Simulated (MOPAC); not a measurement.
# RuSO3 (RuO3S) at PM6-D3

What is the energy difference between two shapes of RuSO3 (RuO3S) at PM6-D3? 

Program for the calculation: MOPAC 23.2.5.

12 further runs of the same task are left out: 6 that didn't finish, 6 set aside as unsound or not needed.

**1. The structure to begin with**

The species is RuSO3 (5 atoms), meant as a singlet with charge 0. SMILES: `[O]=[Ru](=[O])(=[O])=[S]`. Geometry: a GFN2-xTB relaxation, a rough one for these elements and not checked as a minimum.

Bond lengths: Ru1–O2 1.619 Å, Ru1–O3 1.619 Å, Ru1–O4 1.619 Å, Ru1–S5 2.093 Å. Angles: O2–Ru1–O3 113.2°, O2–Ru1–O4 113.2°, O2–Ru1–S5 105.4°, O3–Ru1–O4 113.2°, O3–Ru1–S5 105.4°, O4–Ru1–S5 105.4°.

**2. The response to a field at PM6-D3**

Input file run.mop:

```
PM6-D3 STATIC 1SCF AUX(PRECISION=6) THREADS=1
RuO3S, PM6-D3
[O]=[Ru](=[O])(=[O])=[S]
Ru     0.075740     0.130380     0.054300
O      0.029490     0.013890     1.668270
O      1.575260     0.039910    -0.548840
O     -0.767330     1.387950    -0.518670
S     -0.913150    -1.572120    -0.655060
```

Command:

```
$ mopac run.mop
```

run.out:

```text
MOPAC v23.2.5
PM6-D3 CALCULATION RESULTS
[...]
           Empirical Formula: O3 Ru S  =     5 atoms
      MOLECULAR POINT GROUP   :   C3v
[...]
     SCF FIELD WAS ACHIEVED
[...]
          FINAL HEAT OF FORMATION =        -29.41105 KCAL/MOL =    -123.05583 KJ/MOL
          COSMO AREA              =        114.74 SQUARE ANGSTROMS
          COSMO VOLUME            =        105.79 CUBIC ANGSTROMS
          IONIZATION POTENTIAL    =          7.359718 EV
          HOMO LUMO ENERGIES (EV) =         -7.360  0.643
          NO. OF FILLED LEVELS    =         16
          MOLECULAR WEIGHT        =        181.1282         POINT GROUP:  C3v
[...]
              NET ATOMIC CHARGES AND DIPOLE CONTRIBUTIONS
  ATOM NO.   TYPE          CHARGE      No. of ELECS.   s-Pop       p-Pop       d-Pop
    1         Ru           3.869785        4.1302     0.81493     0.32327     2.99202
    2          O          -0.964663        6.9647     1.77938     5.18528
    3          O          -0.964672        6.9647     1.77937     5.18530
    4          O          -0.964668        6.9647     1.77937     5.18530
    5          S          -0.975782        6.9758     1.96054     4.93294     0.08230
 DIPOLE           X         Y         Z       TOTAL
 POINT-CHG.     1.807     3.111     1.296     3.825
 HYBRID        -0.453    -0.779    -0.325     0.958
 SUM            1.355     2.332     0.971     2.867
[...]
          CARTESIAN COORDINATES
    NO.       ATOM         X         Y         Z
     1        Ru        0.2563   -0.0000   -0.0000
     2         O        0.6868   -0.0395    1.5600
     3         O        0.6869   -1.3313   -0.8142
     4         O        0.6868    1.3708   -0.7458
     5         S       -1.8364   -0.0000   -0.0000
 ENERGY OF "REORIENTED" SYSTEM WITHOUT FIELD:      -29.41105 Kcal/mol
 APPLIED ELECTRIC FIELD MAGNITUDE:         0.10284 VOLTS PER ANGSTROM
    Step  1 of 36 done (+X)
    Step  2 of 36 done (-X)
[...]
 * JOB ENDED NORMALLY *
[...]
```

Run time: 0.12 s. Hardware: 1 thread of Arm Neoverse V1, shared host.

**3. The distorted shape at the same level**

Input file run.mop:

```
PM6-D3 1SCF STATIC AUX(PRECISION=6) THREADS=1
polarizability of O3RuS
[O]=[Ru](=[O])(=[O])=[S]
Ru     0.092475     0.117188     0.046546
O      0.079694    -0.037835     1.649468
O      1.576530     0.008524    -0.559959
O     -0.762905     1.429655    -0.557735
S     -0.906928    -1.633832    -0.625817
```

Command:

```
$ mopac run.mop
```

run.out:

```text
MOPAC v23.2.5
PM6-D3 CALCULATION RESULTS
[...]
           Empirical Formula: O3 Ru S  =     5 atoms
      MOLECULAR POINT GROUP   :   C1
[...]
     SCF FIELD WAS ACHIEVED
[...]
          FINAL HEAT OF FORMATION =        -33.74929 KCAL/MOL =    -141.20704 KJ/MOL
          COSMO AREA              =        115.78 SQUARE ANGSTROMS
          COSMO VOLUME            =        106.86 CUBIC ANGSTROMS
          IONIZATION POTENTIAL    =          7.385222 EV
          HOMO LUMO ENERGIES (EV) =         -7.385  0.562
          NO. OF FILLED LEVELS    =         16
          MOLECULAR WEIGHT        =        181.1282         POINT GROUP:  C1
[...]
              NET ATOMIC CHARGES AND DIPOLE CONTRIBUTIONS
  ATOM NO.   TYPE          CHARGE      No. of ELECS.   s-Pop       p-Pop       d-Pop
    1         Ru           3.873225        4.1268     0.83395     0.31332     2.97950
    2          O          -0.953901        6.9539     1.77640     5.17750
    3          O          -0.945495        6.9455     1.77327     5.17223
    4          O          -1.007129        7.0071     1.81133     5.19580
    5          S          -0.966699        6.9667     1.96354     4.92274     0.08041
 DIPOLE           X         Y         Z       TOTAL
 POINT-CHG.     2.097     2.985     1.455     3.928
 HYBRID        -0.450    -0.800    -0.279     0.959
 SUM            1.648     2.185     1.176     2.979
[...]
          CARTESIAN COORDINATES
    NO.       ATOM         X         Y         Z
     1        Ru        0.2632   -0.0081    0.0038
     2         O        0.5934   -1.0823    1.1573
     3         O        0.6745   -0.5412   -1.4552
     4         O        0.7987    1.5555    0.3000
     5         S       -1.8610    0.0594   -0.0131
 ENERGY OF "REORIENTED" SYSTEM WITHOUT FIELD:      -33.74930 Kcal/mol
 APPLIED ELECTRIC FIELD MAGNITUDE:         0.10284 VOLTS PER ANGSTROM
    Step  1 of 36 done (+X)
    Step  2 of 36 done (-X)
[...]
 * JOB ENDED NORMALLY *
[...]
```

Wall time 0.12 s (1 thread of Arm Neoverse V1, shared host).

**4. What came out**

At PM6-D3:

| quantity | value |
| --- | --- |
| first shape: dipole moment | 2.87 D |
| first shape: HOMO energy | -7.36 eV |
| first shape: LUMO energy | 0.64 eV |
| first shape: HOMO–LUMO gap | 8.00 eV |
| first shape: heat of formation | -29.4 kcal/mol |
| distorted shape: dipole moment | 2.98 D |
| distorted shape: HOMO energy | -7.38 eV |
| distorted shape: LUMO energy | 0.56 eV |
| distorted shape: HOMO–LUMO gap | 7.95 eV |
| distorted shape: heat of formation | -33.7 kcal/mol |
| energy change with the atoms displaced | -0.188 eV |

With the atoms displaced the energy falls by 0.19 eV (4.3 kcal/mol). The first shape isn't relaxed at this level, so the change isn't measured from a minimum.
